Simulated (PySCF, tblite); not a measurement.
# C3H5Br: changes of charge

Wanted: changes of charge for C3H5Br (`BrC1CC1`).

Computed with tblite 0.8.0 and PySCF 2.14.0 and routines of our own; the level stands in each step. Atoms count from 0.

## Step 1: The starting structure

9 atoms, charge 0, multiplicity 1; geometry from: start built from the parent or by distance geometry.

## Step 2: Relaxing the molecule with GFN2-xTB

What the job is given:

```
{"job": {"kind": "relax", "xc": "GFN2-xTB", "basis": "xTB"}, "charge": 0, "multiplicity": 1}
Br     2.283600    -0.095300    -0.782400
C      0.709700    -0.039800     0.333900
C     -0.508600    -0.738200    -0.162300
C     -0.473800     0.789400    -0.110200
H      0.901800     0.001700     1.457800
H     -1.222700    -1.223800     0.560700
H     -0.330000    -1.257400    -1.114400
H     -1.047500     1.203300     0.758000
H     -0.285300     1.372100    -0.991400
```

Started as:

```sh
$ OMP_NUM_THREADS=1 python redox_run.py task.json out
```

This one command runs all jobs of the session in turn.

Log:

```text
step      E/eV     max force
  0    -354.12001    2.148
  1    -354.26653    0.817
  2    -354.32235    0.691
  3    -354.34665    0.542
  4    -354.36784    0.362
  5    -354.37953    0.312
  6    -354.39049    0.333
  7    -354.39605    0.252
  8    -354.40010    0.202
  9    -354.40334    0.193
 10    -354.40636    0.199
 11    -354.40828    0.151
 12    -354.40945    0.099
 13    -354.41025    0.077
 14    -354.41092    0.093
 15    -354.41150    0.078
 16    -354.41194    0.058
 17    -354.41221    0.041
 18    -354.41234    0.029
 19    -354.41239    0.020
 20    -354.41243    0.020
 21    -354.41247    0.021
 22    -354.41250    0.016
 23    -354.41252    0.009
```

Along the way:

```
step  energy from step 0 (eV)  largest force (eV/Å)
   0                   0.0000                2.1483
   1                  -0.1465                0.8174
   2                  -0.2023                0.6910
   3                  -0.2266                0.5423
   4                  -0.2478                0.3615
   5                  -0.2595                0.3115
   6                  -0.2705                0.3329
   7                  -0.2760                0.2523
   8                  -0.2801                0.2018
   9                  -0.2833                0.1934
  10                  -0.2864                0.1986
  11                  -0.2883                0.1507
  12                  -0.2894                0.0989
  13                  -0.2902                0.0771
  14                  -0.2909                0.0934
  15                  -0.2915                0.0783
  16                  -0.2919                0.0585
  17                  -0.2922                0.0410
  18                  -0.2923                0.0286
  19                  -0.2924                0.0196
  20                  -0.2924                0.0202
  21                  -0.2925                0.0210
  22                  -0.2925                0.0157
  23                  -0.2925                0.0090
```

Close pairs (by a distance rule), those that changed most:

```
 bond  before (Å)  after (Å)  change (Å)
C1–H4       1.141      1.080      -0.061
C2–H5       1.126      1.080      -0.046
C3–H7       1.120      1.080      -0.040
C2–C3       1.529      1.500      -0.029
C2–H6       1.099      1.080      -0.020
C1–C3       1.512      1.493      -0.019
C3–H8       1.073      1.080      +0.006
C1–C2       1.489      1.492      +0.003
```

The next job starts from the end point, and lists it.

## Step 3: Infrared spectrum with GFN2-xTB

What the job is given:

```
{"job": {"kind": "ir", "xc": "GFN2-xTB", "basis": "xTB"}, "charge": 0, "multiplicity": 1}
Br     2.316611    -0.055226    -0.691118
C      0.708344    -0.039431     0.374455
C     -0.509193    -0.725182    -0.149536
C     -0.455936     0.772347    -0.087199
H      0.953313    -0.091320     1.425058
H     -1.131427    -1.258529     0.553781
H     -0.451691    -1.193302    -1.120603
H     -1.040413     1.287744     0.660642
H     -0.362485     1.314888    -1.015838
```

Log:

```text
mode    cm-1     km/mol
  1     262.0      4.67
  2     295.2      1.64
  3     529.4     11.80
  4     791.3      0.54
  5     838.2      1.74
  6     969.6      0.43
  7     987.7      7.25
  8    1047.1      0.67
  9    1068.7      0.00
 10    1080.4      7.00
 11    1082.4      0.02
 12    1143.4      0.28
 13    1215.9     53.23
 14    1319.8      5.47
 15    1430.6      4.17
 16    1471.8     13.67
 17    3067.0      5.29
 18    3087.3     12.10
 19    3088.9      2.40
 20    3098.5      1.51
 21    3112.8     32.21
ZPE 185.349  H(298)-E 199.203  G(298)-E 111.197 kJ/mol  S 295.17 J/(mol K)
```

The strongest bands and the atoms that carry them (share of the mass-weighted mode):

```
cm⁻¹  km/mol                               atoms
 529    11.8                   C1 57 %, Br0 13 %
 988     7.2           C1 38 %, C3 24 %, C2 23 %
1080     7.0  H7 23 %, H5 21 %, H8 15 %, C3 15 %
1216    53.2                             H4 71 %
1320     5.5           C1 33 %, C2 14 %, C3 14 %
1472    13.7  H6 16 %, C2 16 %, H8 16 %, C3 16 %
3087    12.1                    H7 67 %, H5 24 %
3113    32.2  H6 32 %, H8 31 %, H5 13 %, H7 12 %
```

## Step 4: Geometry optimisation at PBE0-D3(BJ)/ma-def2-SVP

Settings changed since step 3:

```diff
@@ -1,2 +1,2 @@
-{"job": {"kind": "ir", "xc": "GFN2-xTB", "basis": "xTB"}, "charge": 0, "multiplicity": 1}
+{"job": {"xc": "PBE0", "basis": "ma-def2-SVP", "d3": "d3bj", "grid": 1, "kind": "geom"}, "charge": 0, "multiplicity": 1}
 Br     2.316611    -0.055226    -0.691118
```

Log:

```text
step   0  E = -2690.62453122  max force = 0.013523
step   1  E = -2690.62529430  max force = 0.002937
step   2  E = -2690.62530892  max force = 0.000205
optimisation converged
```

Run time: 18 s. Hardware: 1 thread of Intel Xeon Platinum 8259CL at 2.50GHz, shared host.

Relaxation path:

```
step  energy from step 0 (eV)  largest force component (eV/Å)
   0                   0.0000                          0.6954
   1                  -0.0208                          0.1510
   2                  -0.0212                          0.0105
```

Close pairs (by a distance rule), those that changed most:

```
  bond  before (Å)  after (Å)  change (Å)
 C2–H5       1.080      1.094      +0.014
Br0–C1       1.929      1.915      -0.014
 C3–H7       1.080      1.094      +0.014
 C2–H6       1.080      1.093      +0.014
 C3–H8       1.080      1.093      +0.014
 C1–H4       1.080      1.092      +0.012
 C2–C3       1.500      1.505      +0.005
 C1–C3       1.493      1.491      -0.002
```

The next job starts from the end point, and lists it.

```
                         at the end point                 value
  point group (found at 0.08 Å tolerance)                    Cs
rotational constants (GHz, main isotopes)  16.541, 2.561, 2.441
                        dipole moment (D)                  2.01
```

## Step 5: Harmonic vibrations (C3H5Br): PBE0-D3(BJ)/ma-def2-SVP

What the job is given:

```
{"job": {"xc": "PBE0", "basis": "ma-def2-SVP", "d3": "d3bj", "grid": 2, "kind": "hessian"}, "charge": 0, "multiplicity": 1}
Br     2.330286    -0.070194    -0.635529
C      0.701906    -0.043099     0.372279
C     -0.513147    -0.725025    -0.158125
C     -0.451113     0.777551    -0.096619
H      0.919852    -0.095780     1.440976
H     -1.141236    -1.264745     0.556826
H     -0.443716    -1.192880    -1.143680
H     -1.035399     1.306360     0.662258
H     -0.340794     1.316956    -1.041018
```

Log:

```text
coarse grid: 35232 points
cycle   1  E = -2690.6105640682  dE = -6.367e-01  |g| = 2.362e-01  |ddm| = 3.387e+00
cycle   2  E = -2690.6114436749  dE = -8.796e-04  |g| = 2.350e-01  |ddm| = 6.360e-01
cycle   3  E = -2690.6250059078  dE = -1.356e-02  |g| = 3.517e-02  |ddm| = 3.076e-01
cycle   4  E = -2690.6252829328  dE = -2.770e-04  |g| = 9.860e-03  |ddm| = 6.032e-02
cycle   5  E = -2690.6253022175  dE = -1.928e-05  |g| = 5.021e-03  |ddm| = 1.832e-02
cycle   6  E = -2690.6253086729  dE = -6.455e-06  |g| = 9.837e-04  |ddm| = 7.464e-03
final grid: 73560 points
cycle   7  E = -2690.6252964956  dE =  1.324e-07  |g| = 1.292e-03  |ddm| = 4.660e-03
cycle   8  E = -2690.6252960969  dE =  3.987e-07  |g| = 1.822e-03  |ddm| = 4.265e-03
cycle   9  E = -2690.6252968831  dE = -7.862e-07  |g| = 1.419e-04  |ddm| = 2.400e-03
cycle  10  E = -2690.6252968875  dE = -4.460e-09  |g| = 1.547e-05  |ddm| = 2.075e-04
cycle  11  E = -2690.6252968876  dE = -7.367e-11  |g| = 3.128e-06  |ddm| = 2.808e-05
converged SCF energy = -2690.6252968876

mode    cm-1
  1     277.0
  2     309.8
  3     562.4
  4     765.6
  5     811.9
  6     927.3
  7     981.5
  8    1053.3
  9    1073.0
 10    1076.2
 11    1109.0
 12    1173.7
 13    1234.0
 14    1302.8
 15    1427.5
 16    1484.5
 17    3152.3
 18    3155.5
 19    3220.8
 20    3249.4
 21    3257.8
ZPE 189.042  H(298)-E 202.784  G(298)-E 115.028 kJ/mol  S 294.34 J/(mol K)
```

It took 3.3 min on 1 thread of Intel Xeon Platinum 8259CL at 2.50GHz, shared host; peak memory 1.7 GiB.

Zero-point energy 189.04 kJ/mol (xTB gave 185.35).

## Step 6: Single point (C₃H₅Br): wB97X-D3(BJ)/ma-def2-TZVP

Geometry: PBE0-D3(BJ)/ma-def2-SVP.

Settings changed since step 5:

```diff
@@ -1,2 +1,2 @@
-{"job": {"xc": "PBE0", "basis": "ma-def2-SVP", "d3": "d3bj", "grid": 2, "kind": "hessian"}, "charge": 0, "multiplicity": 1}
+{"job": {"kind": "sp", "xc": "wB97X", "basis": "ma-def2-TZVP", "d3": "d3bj", "grid": 2}, "charge": 0, "multiplicity": 1}
 Br     2.330286    -0.070194    -0.635529
```

Log:

```text
coarse grid: 35232 points
cycle   1  E = -2691.4468753452  dE = -4.115e-01  |g| = 3.516e-01  |ddm| = 2.283e+00
cycle   2  E = -2691.4615806302  dE = -1.471e-02  |g| = 2.486e-01  |ddm| = 5.080e-01
cycle   3  E = -2691.4732392137  dE = -1.166e-02  |g| = 4.791e-02  |ddm| = 2.073e-01
cycle   4  E = -2691.4738318703  dE = -5.927e-04  |g| = 1.729e-02  |ddm| = 5.189e-02
cycle   5  E = -2691.4739047528  dE = -7.288e-05  |g| = 3.412e-03  |ddm| = 3.569e-02
cycle   6  E = -2691.4739097303  dE = -4.978e-06  |g| = 1.301e-03  |ddm| = 1.039e-02
final grid: 73560 points
cycle   7  E = -2691.4739074298  dE = -5.725e-07  |g| = 1.001e-03  |ddm| = 6.102e-03
cycle   8  E = -2691.4739075391  dE = -1.093e-07  |g| = 8.679e-04  |ddm| = 1.611e-03
cycle   9  E = -2691.4739076363  dE = -9.722e-08  |g| = 8.226e-05  |ddm| = 8.456e-04
cycle  10  E = -2691.4739076428  dE = -6.507e-09  |g| = 5.649e-05  |ddm| = 5.179e-04
converged SCF energy = -2691.4739076428
```

It took 13 s on 1 thread of Intel Xeon Platinum 8259CL at 2.50GHz, shared host; peak memory 0.72 GiB.

## Step 7: Single point (C₃H₅Br+ (doublet)): wB97X-D3(BJ)/ma-def2-TZVP

Geometry: PBE0-D3(BJ)/ma-def2-SVP, that of another charge or spin state.

Settings changed since step 6:

```diff
@@ -1,2 +1,2 @@
-{"job": {"kind": "sp", "xc": "wB97X", "basis": "ma-def2-TZVP", "d3": "d3bj", "grid": 2}, "charge": 0, "multiplicity": 1}
+{"job": {"kind": "sp", "xc": "wB97X", "basis": "ma-def2-TZVP", "d3": "d3bj", "grid": 2}, "charge": 1, "multiplicity": 2}
 Br     2.330286    -0.070194    -0.635529
```

Log:

```text
final grid: 73560 points
cycle   1  E = -2691.1060486771  dE = -1.019e-10  |g| = 3.478e-06  |ddm| = 2.185e-05
converged SCF energy = -2691.1060486771
```

It took 66 s on 1 thread of Intel Xeon Platinum 8259CL at 2.50GHz, shared host; peak memory 0.76 GiB.

## Step 8: Relaxing the molecule with GFN2-xTB

This step treats C3H5Br+ (doublet), labelled `[Br+]C1CC1` (the label fixes atoms and charge, not where charge and spin sit).

What the job is given:

```
{"job": {"kind": "relax", "xc": "GFN2-xTB", "basis": "xTB"}, "charge": 1, "multiplicity": 2}
Br     2.346500    -0.076300    -0.640800
C      0.691200    -0.034400     0.349300
C     -0.495700    -0.732600    -0.154900
C     -0.453600     0.792200    -0.117200
H      0.916600    -0.099600     1.452300
H     -1.152200    -1.266500     0.548000
H     -0.443300    -1.187100    -1.154700
H     -1.024000     1.315400     0.667300
H     -0.331800     1.310100    -1.042200
```

Log:

```text
step      E/eV     max force
  0    -339.78917    2.752
  1    -339.90554    1.366
  2    -339.96081    0.998
  3    -339.98431    0.458
  4    -339.99185    0.226
  5    -339.99434    0.221
  6    -339.99823    0.122
  7    -339.99907    0.091
  8    -339.99946    0.071
  9    -339.99971    0.060
 10    -340.00003    0.048
 11    -340.00031    0.048
 12    -340.00051    0.037
 13    -340.00060    0.027
 14    -340.00066    0.024
 15    -340.00071    0.023
 16    -340.00077    0.025
 17    -340.00081    0.017
 18    -340.00083    0.013
 19    -340.00084    0.009
```

The steps of the relaxation:

```
step  energy from step 0 (eV)  largest force (eV/Å)
   0                   0.0000                2.7516
   1                  -0.1164                1.3664
   2                  -0.1716                0.9984
   3                  -0.1951                0.4578
   4                  -0.2027                0.2262
   5                  -0.2052                0.2208
   6                  -0.2091                0.1225
   7                  -0.2099                0.0914
   8                  -0.2103                0.0710
   9                  -0.2105                0.0600
  10                  -0.2109                0.0482
  11                  -0.2111                0.0480
  12                  -0.2113                0.0374
  13                  -0.2114                0.0269
  14                  -0.2115                0.0238
  15                  -0.2115                0.0234
  16                  -0.2116                0.0252
  17                  -0.2116                0.0166
  18                  -0.2117                0.0126
  19                  -0.2117                0.0087
```

Distances of close pairs at the start and the end, largest changes first:

```
  bond  before (Å)  after (Å)  change (Å)
 C1–C2       1.466      1.546      +0.079
 C2–C3       1.526      1.458      -0.067
 C1–C3       1.487      1.545      +0.058
Br0–C1       1.929      1.881      -0.049
 C1–H4       1.128      1.084      -0.044
 C2–H6       1.100      1.082      -0.017
 C3–H8       1.067      1.082      +0.015
 C3–H7       1.102      1.087      -0.015
```

The final coordinates are the input of the step that follows.

## Step 9: Harmonic vibrations with GFN2-xTB

What the job is given:

```
{"job": {"kind": "ir", "xc": "GFN2-xTB", "basis": "xTB"}, "charge": 1, "multiplicity": 2}
Br     2.319469    -0.074351    -0.614919
C      0.732330    -0.046146     0.393481
C     -0.539162    -0.696381    -0.197637
C     -0.474701     0.759329    -0.137408
H      0.904045    -0.097913     1.462388
H     -1.089133    -1.257047     0.553598
H     -0.466266    -1.190950    -1.157681
H     -0.976958     1.301924     0.659133
H     -0.355862     1.322666    -1.053945
```

Log:

```text
mode    cm-1     km/mol
  1     206.2      0.72
  2     266.4      2.88
  3     463.1      9.19
  4     566.5      9.05
  5     759.4      3.65
  6     822.3      5.48
  7     867.6     10.61
  8     931.8      4.20
  9     944.5     66.91
 10    1045.3      6.98
 11    1054.5     26.12
 12    1098.5      0.64
 13    1176.0     18.96
 14    1267.4      2.15
 15    1354.5     33.41
 16    1414.7     17.98
 17    3003.7     42.12
 18    3009.6    160.37
 19    3028.4     28.69
 20    3078.4      4.21
 21    3088.0     14.41
ZPE 176.131  H(298)-E 191.029  G(298)-E 99.551 kJ/mol  S 306.82 J/(mol K)
```

Which atoms move in the most intense modes:

```
cm⁻¹  km/mol                               atoms
 944    66.9  C1 29 %, H8 17 %, H6 16 %, C3 10 %
1054    26.1  H5 25 %, H7 24 %, H6 20 %, H8 19 %
1176    19.0                             H4 89 %
1354    33.4  H8 25 %, H6 25 %, H7 20 %, H5 20 %
1415    18.0  C2 21 %, C3 21 %, H5 14 %, H7 14 %
3004    42.1                    H5 47 %, H7 45 %
3010   160.4           H7 40 %, H5 39 %, H4 11 %
3028    28.7                             H4 81 %
```

[end of part 1 of 3]
